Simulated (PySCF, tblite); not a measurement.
# C7H11As: geometry, infrared bands and NMR shifts

Wanted: the infrared bands and NMR shifts of C7H11As (`C#C[C@@H]([AsH2])C=C(C)C`), by calculation.

Programs: tblite 0.8.0 and PySCF 2.14.0, with density-fitted response routines of our own. Each step states its level of theory. These are calculated values for one molecule in the gas phase, unless marked as measured. Atoms count from 0, in the outputs and in this text.

**1. The molecule as given**

19 atoms, charge 0, multiplicity 1; geometry from: force field or distance geometry start.

Bonds of the start (Å): C0–C1 1.24, C1–C2 1.45, C2–As3 1.97, C2–C4 1.47, C4–C5 1.35, C5–C6 1.50, C5–C7 1.48, C0–H8 1.07, C2–H9 1.12, As3–H10 1.55, As3–H11 1.57, C4–H12 1.09, C6–H13 1.09, C6–H14 1.13, C6–H15 1.13, C7–H16 1.13, C7–H17 1.10, C7–H18 1.10.

**2. Optimising the geometry with GFN2-xTB**

What the job is given:

```
{"job": {"kind": "relax", "xc": "GFN2-xTB", "basis": "xTB"}, "charge": 0, "multiplicity": 1}
C      2.919000    -2.051700     0.869000
C      2.082800    -1.165500     0.649400
C      1.106800    -0.128900     0.391600
As     1.872600     1.265900    -0.775700
C     -0.118900    -0.751100    -0.129100
C     -1.247200    -0.006300    -0.134700
C     -1.250100     1.398200     0.381500
C     -2.533400    -0.529100    -0.636900
H      3.625900    -2.827500     1.065700
H      0.825500     0.381100     1.352800
H      2.539600     0.670800    -2.037700
H      2.946900     2.021200     0.082800
H     -0.183500    -1.764600    -0.518100
H     -0.704400     2.102600    -0.242300
H     -0.907800     1.466800     1.456200
H     -2.316600     1.767900     0.440700
H     -3.256400     0.337100    -0.714900
H     -2.464300    -0.981400    -1.639700
H     -2.946400    -1.196200     0.131900
```

Command:

```console
$ OMP_NUM_THREADS=1 python probes_run.py task.json out
```

The driver reads the jobs from task.json and runs them one after another.

The log of the run:

```text
step      E/eV     max force
  0    -620.85153    4.009
  1    -620.92766   10.263
  2    -621.35445    2.567
  3    -621.47905    1.885
  4    -621.59805    0.965
  5    -621.74001    1.110
  6    -621.79079    0.836
  7    -621.84783    0.568
  8    -621.86841    0.454
  9    -621.88758    0.421
 10    -621.90264    0.411
 11    -621.91585    0.303
 12    -621.92558    0.352
 13    -621.93469    0.408
 14    -621.94491    0.399
 15    -621.95699    0.369
 16    -621.96741    0.254
 17    -621.97388    0.204
 18    -621.97815    0.181
 19    -621.98280    0.188
 20    -621.98801    0.217
 21    -621.99320    0.166
 22    -621.99787    0.205
 23    -622.00224    0.208
 24    -622.00639    0.171
 25    -622.00974    0.124
 26    -622.01210    0.125
 27    -622.01379    0.089
 28    -622.01504    0.080
 29    -622.01597    0.062
 30    -622.01673    0.072
 31    -622.01747    0.076
 32    -622.01830    0.071
 33    -622.01922    0.089
 34    -622.02016    0.077
 35    -622.02105    0.074
 36    -622.02195    0.078
 37    -622.02303    0.069
 38    -622.02440    0.091
 39    -622.02603    0.104
 40    -622.02784    0.090
 41    -622.02981    0.097
 42    -622.03196    0.113
 43    -622.03420    0.101
 44    -622.03629    0.110
 45    -622.03827    0.099
 46    -622.04058    0.125
 47    -622.04354    0.145
 48    -622.04711    0.177
 49    -622.04767    0.342
 50    -622.05391    0.152
 51    -622.05718    0.125
 52    -622.06307    0.114
 53    -622.06495    0.115
 54    -622.06753    0.090
 55    -622.06895    0.094
 56    -622.07066    0.099
 57    -622.07170    0.089
 58    -622.07254    0.060
 59    -622.07307    0.048
 60    -622.07365    0.055
 61    -622.07405    0.051
 62    -622.07434    0.035
 63    -622.07456    0.035
 64    -622.07481    0.039
 65    -622.07502    0.032
 66    -622.07519    0.030
 67    -622.07532    0.027
 68    -622.07548    0.038
 69    -622.07571    0.052
 70    -622.07603    0.045
 71    -622.07643    0.047
 72    -622.07686    0.050
 73    -622.07727    0.053
 74    -622.07766    0.051
 75    -622.07796    0.050
 76    -622.07819    0.049
 77    -622.07837    0.034
 78    -622.07861    0.040
 79    -622.07885    0.030
 80    -622.07912    0.038
 81    -622.07940    0.041
 82    -622.07970    0.034
 83    -622.07992    0.024
 84    -622.08002    0.017
 85    -622.08007    0.016
 86    -622.08013    0.018
 87    -622.08022    0.019
 88    -622.08032    0.019
 89    -622.08038    0.020
 90    -622.08041    0.017
 91    -622.08044    0.014
 92    -622.08049    0.013
 93    -622.08054    0.017
 94    -622.08059    0.017
 95    -622.08062    0.015
 96    -622.08064    0.011
 97    -622.08066    0.008
```

Step by step: (not every step is listed)

```csv
step,energy from step 0 (eV),largest force (eV/Å)
0,0.0000,4.0093
1,-0.0761,10.2634
2,-0.5029,2.5666
3,-0.6275,1.8853
4,-0.7465,0.9648
5,-0.8885,1.1103
6,-0.9393,0.8359
7,-0.9963,0.5684
8,-1.0169,0.4537
16,-1.1159,0.2539
24,-1.1549,0.1707
32,-1.1668,0.0707
40,-1.1763,0.0901
48,-1.1956,0.1769
56,-1.2191,0.0990
64,-1.2233,0.0394
72,-1.2253,0.0505
80,-1.2276,0.0376
88,-1.2288,0.0192
92,-1.2290,0.0132
93,-1.2290,0.0169
94,-1.2291,0.0171
95,-1.2291,0.0146
96,-1.2291,0.0110
97,-1.2291,0.0083
```

Close pairs (by a distance rule), those that changed most:

| bond | before (Å) | after (Å) | change (Å) |
| --- | --- | --- | --- |
| As3–H11 | 1.569 | 1.503 | -0.066 |
| C2–As3 | 1.973 | 2.032 | +0.059 |
| As3–H10 | 1.547 | 1.498 | -0.048 |
| C6–H15 | 1.130 | 1.087 | -0.044 |
| C7–H16 | 1.131 | 1.090 | -0.041 |
| C0–C1 | 1.238 | 1.199 | -0.039 |
| C6–H14 | 1.130 | 1.091 | -0.039 |
| C2–H9 | 1.124 | 1.098 | -0.026 |

The end geometry stands in the next job.

**3. Vibrational analysis with GFN2-xTB**

What the job is given:

```
{"job": {"kind": "ir", "xc": "GFN2-xTB", "basis": "xTB"}, "charge": 0, "multiplicity": 1}
C      2.947002    -1.911844     0.788971
C      2.134550    -1.043672     0.637415
C      1.160563    -0.007376     0.412789
As     1.916482     1.379076    -0.866382
C     -0.108953    -0.547308    -0.163299
C     -1.289434     0.061883    -0.087592
C     -1.463609     1.376651     0.617650
C     -2.524528    -0.524218    -0.701456
H      3.649693    -2.674974     0.945773
H      0.969129     0.523217     1.354302
H      2.380077     0.356415    -1.858484
H      3.281213     1.367094    -0.237008
H     -0.019651    -1.494074    -0.681540
H     -0.783719     2.128094     0.202680
H     -1.242099     1.279613     1.681314
H     -2.483070     1.738164     0.514423
H     -2.934179     0.158995    -1.445666
H     -2.311816    -1.475510    -1.182726
H     -3.287456    -0.680974     0.061373
```

The log of the run:

```text
mode    cm-1     km/mol
  1      61.8      0.01
  2      81.2      0.06
  3     115.5      0.20
  4     120.4      0.14
  5     132.2      0.18
  6     144.8      0.23
  7     165.9      1.06
  8     246.9      0.90
  9     269.7      7.03
 10     348.5      1.73
 11     356.6      1.89
 12     437.9      1.06
 13     462.5      0.33
 14     493.4      3.66
 15     550.6     34.26
 16     638.5      8.51
 17     657.6     18.31
 18     708.6     34.53
 19     743.9     17.59
 20     828.9      8.23
 21     868.3      3.03
 22     984.5      0.72
 23     986.4      4.10
 24    1009.7     59.21
 25    1015.7     69.95
 26    1048.7      3.31
 27    1066.2      6.98
 28    1084.9     13.77
 29    1128.3     26.93
 30    1187.1      6.61
 31    1253.6     10.94
 32    1330.9     13.83
 33    1396.2      8.51
 34    1404.8      1.73
 35    1475.2      5.62
 36    1480.6      6.48
 37    1485.3      1.24
 38    1490.6      0.89
 39    1712.0      5.33
 40    1925.9    748.35
 41    1958.3    591.12
 42    2270.6     31.89
 43    2867.2     35.71
 44    2932.9     48.24
 45    2989.3     12.18
 46    2992.5     38.53
 47    3006.8     35.88
 48    3041.2      2.61
 49    3048.1     56.90
 50    3049.8     38.39
 51    3391.8      3.05
```

Which atoms move in the most intense modes:

```
cm⁻¹  km/mol                        atoms
1010    59.2  H10 26 %, H11 25 %, C2 19 %
1016    70.0  H10 24 %, H11 24 %, C2 20 %
1926   748.4                     H11 97 %
1958   591.1                     H10 97 %
2933    48.2                     H13 91 %
2992    38.5           H18 43 %, H16 42 %
3048    56.9           H12 71 %, H17 18 %
3050    38.4                     H15 86 %
```

**4. Nuclear shieldings: PBE0/pcSseg-1**

Same as in step 3 but for these lines:

```diff
@@ -1,2 +1,2 @@
-{"job": {"kind": "ir", "xc": "GFN2-xTB", "basis": "xTB"}, "charge": 0, "multiplicity": 1}
+{"job": {"kind": "nmr", "xc": "PBE0", "basis": "pcSseg-1"}, "charge": 0, "multiplicity": 1}
 C      2.947002    -1.911844     0.788971
```

Method: GIAO PBE0/pcSseg-1 NMR shielding, non-relativistic, gas phase.

The log of the run:

```text
coarse grid: 70784 points
cycle   1  E = -2508.1922188809  dE =  7.142e-02  |g| = 8.033e-01  |ddm| = 4.181e+00
cycle   2  E = -2508.1947154958  dE = -2.497e-03  |g| = 6.533e-01  |ddm| = 1.120e+00
cycle   3  E = -2508.2576903560  dE = -6.297e-02  |g| = 1.110e-01  |ddm| = 6.472e-01
cycle   4  E = -2508.2598241002  dE = -2.134e-03  |g| = 5.206e-02  |ddm| = 1.730e-01
cycle   5  E = -2508.2604424395  dE = -6.183e-04  |g| = 1.716e-02  |ddm| = 5.193e-02
cycle   6  E = -2508.2605162193  dE = -7.378e-05  |g| = 4.030e-03  |ddm| = 1.969e-02
cycle   7  E = -2508.2605198594  dE = -3.640e-06  |g| = 9.137e-04  |ddm| = 4.034e-03
final grid: 150624 points
cycle   8  E = -2508.2605088143  dE =  3.918e-08  |g| = 1.271e-03  |ddm| = 7.122e-03
cycle   9  E = -2508.2605081249  dE =  6.894e-07  |g| = 2.098e-03  |ddm| = 3.343e-03
cycle  10  E = -2508.2605092090  dE = -1.084e-06  |g| = 3.564e-04  |ddm| = 1.889e-03
cycle  11  E = -2508.2605092395  dE = -3.046e-08  |g| = 6.662e-05  |ddm| = 3.316e-04
cycle  12  E = -2508.2605092405  dE = -1.003e-09  |g| = 1.864e-05  |ddm| = 8.482e-05
cycle  13  E = -2508.2605092405  dE = -8.640e-11  |g| = 3.090e-06  |ddm| = 1.848e-05
converged SCF energy = -2508.2605092405

GIAO shielding tensors (ppm)
atom      isotropic    diamagn.    paramagn.     s11        s22        s33       span
  0 C      108.719     258.846    -150.127     41.183     57.966    227.008    185.825
  1 C       93.270     257.097    -163.828    -18.626     -3.310    301.746    320.372
  2 C      162.426     244.292     -81.866    148.451    164.987    173.841     25.390
  3 As    1551.648    2874.278   -1322.631   1260.021   1480.178   1914.745    654.724
  4 C       54.740     255.481    -200.741    -46.400     86.857    123.762    170.162
  5 C       44.488     260.819    -216.332    -69.204     42.646    160.021    229.225
  6 C      167.487     248.004     -80.517    157.449    160.544    184.468     27.019
  7 C      157.483     246.106     -88.622    136.433    149.503    186.514     50.081
  8 H       29.689      34.650      -4.961     24.902     24.988     39.177     14.275
  9 H       28.486      29.958      -1.472     24.025     28.537     32.896      8.871
 10 H       28.199      29.385      -1.186     22.221     24.879     37.495     15.274
 11 H       27.922      28.839      -0.917     20.780     24.303     38.682     17.902
 12 H       25.982      34.238      -8.256     22.797     25.061     30.087      7.290
 13 H       29.430      29.827      -0.397     23.805     30.591     33.895     10.090
 14 H       29.860      29.899      -0.039     25.690     28.542     35.349      9.659
 15 H       30.265      29.405       0.860     25.679     29.405     35.712     10.033
 16 H       29.776      28.522       1.254     26.242     27.839     35.248      9.006
 17 H       29.942      30.023      -0.081     25.624     29.243     34.960      9.336
 18 H       29.746      28.232       1.514     25.968     27.695     35.576      9.607
```

It took 84 s on 1 thread of Arm Neoverse N1, shared host; peak memory 1.1 GiB.

Shifts follow as δ = σ(reference) − σ, with reference shieldings (ppm) from runs at the same level and on the same kind of geometry: ¹H TMS 31.72, ¹³C TMS 186.9, ⁷⁵As AsH3 1989. The references are single molecules in the gas phase. Shifts against hydride references such as AlH4− lie on their own scale. Atoms listed in one row are averaged.

```
        atoms                                 environment  σ (ppm)  δ (ppm)
           C5             fully substituted alkene carbon     44.5    142.4
           C4                                   alkene CH     54.7    132.2
           C1                               alkyne carbon     93.3     93.7
           C0                      terminal alkyne carbon    108.7     78.2
           C7                       allylic methyl carbon    157.5     29.4
           C2                 allylic sp3 CH bonded to As    162.4     24.5
           C6                       allylic methyl carbon    167.5     19.4
          H12                    hydrogen on an alkene CH    25.98     5.74
     H10, H11          hydrogen on an arsenic bonded to C    28.06     3.66
           H9  hydrogen on an allylic sp3 CH bonded to As    28.49     3.23
           H8        hydrogen on a terminal alkyne carbon    29.69     2.03
H16, H17, H18        hydrogen on an allylic methyl carbon    29.82     1.90
H13, H14, H15        hydrogen on an allylic methyl carbon    29.85     1.87
          As3                    arsenic bonded to C, 2 H     1552      437
```

Charges from the same density, by scheme (e):

| atoms | Mulliken | IAO | Hirshfeld | ESP fit |
| --- | --- | --- | --- | --- |
| C0 | -0.41 | -0.26 | -0.13 | -0.34 |
| C1 | 0.39 | -0.03 | -0.05 | -0.26 |
| C2 | -0.46 | -0.28 | -0.06 | 0.38 |
| As3 | 0.05 | 0.22 | 0.15 | -0.18 |
| C4 | 0.00 | -0.18 | -0.07 | -0.53 |
| C5 | -0.41 | 0.02 | 0.01 | 0.31 |
| C6 | -0.19 | -0.43 | -0.12 | -0.29 |
| C7 | -0.15 | -0.42 | -0.12 | -0.53 |

Mayer bond orders: C0–C1 2.47, C1–C2 1.00, C2–As3 0.94, C2–C4 0.99, C4–C5 1.85, C5–C6 1.05, C5–C7 1.08.

**5. Results**

| quantity | value |
| --- | --- |
| strongest single infrared mode (GFN2-xTB) | 1926 cm⁻¹, 748 km/mol |
| zero-point energy (GFN2-xTB) | 92.1 kcal/mol |
| ¹³C shifts against TMS (PBE0/pcSseg-1) | 142.4, 132.2, 93.7, 78.2, 29.4, 24.5, 19.4 ppm |
| ¹H shifts against TMS (PBE0/pcSseg-1, means over atoms taken as alike) | 5.74, 3.66, 3.23, 2.03, 1.90, 1.87 ppm |
| ⁷⁵As shifts against AsH3 (PBE0/pcSseg-1) | 437 ppm |

**Reading.** Over 97 steps the energy fell by 1.229 eV; of the close pairs, As3–H11 changed most, 1.569 to 1.503 Å. All 51 modes are real, so the xTB geometry is a minimum. The strongest single mode, at 1926 cm⁻¹, moves mainly H11. Unscaled tight-binding wavenumbers are off by several per cent, some by more. Its intensities can rank the bands wrongly. H12 (hydrogen on an alkene CH) lies farthest downfield among hydrogen, at 5.74 ppm; a vinylic proton, deshielded by the sp2 carbon and the C=C anisotropy. At PBE0/pcSseg-1: Shielding is most anisotropic at As3 (span 655 ppm, paramagnetic term -1323 ppm). Spin-orbit coupling is left out, which matters for shieldings and couplings at and beside the heavy atoms.
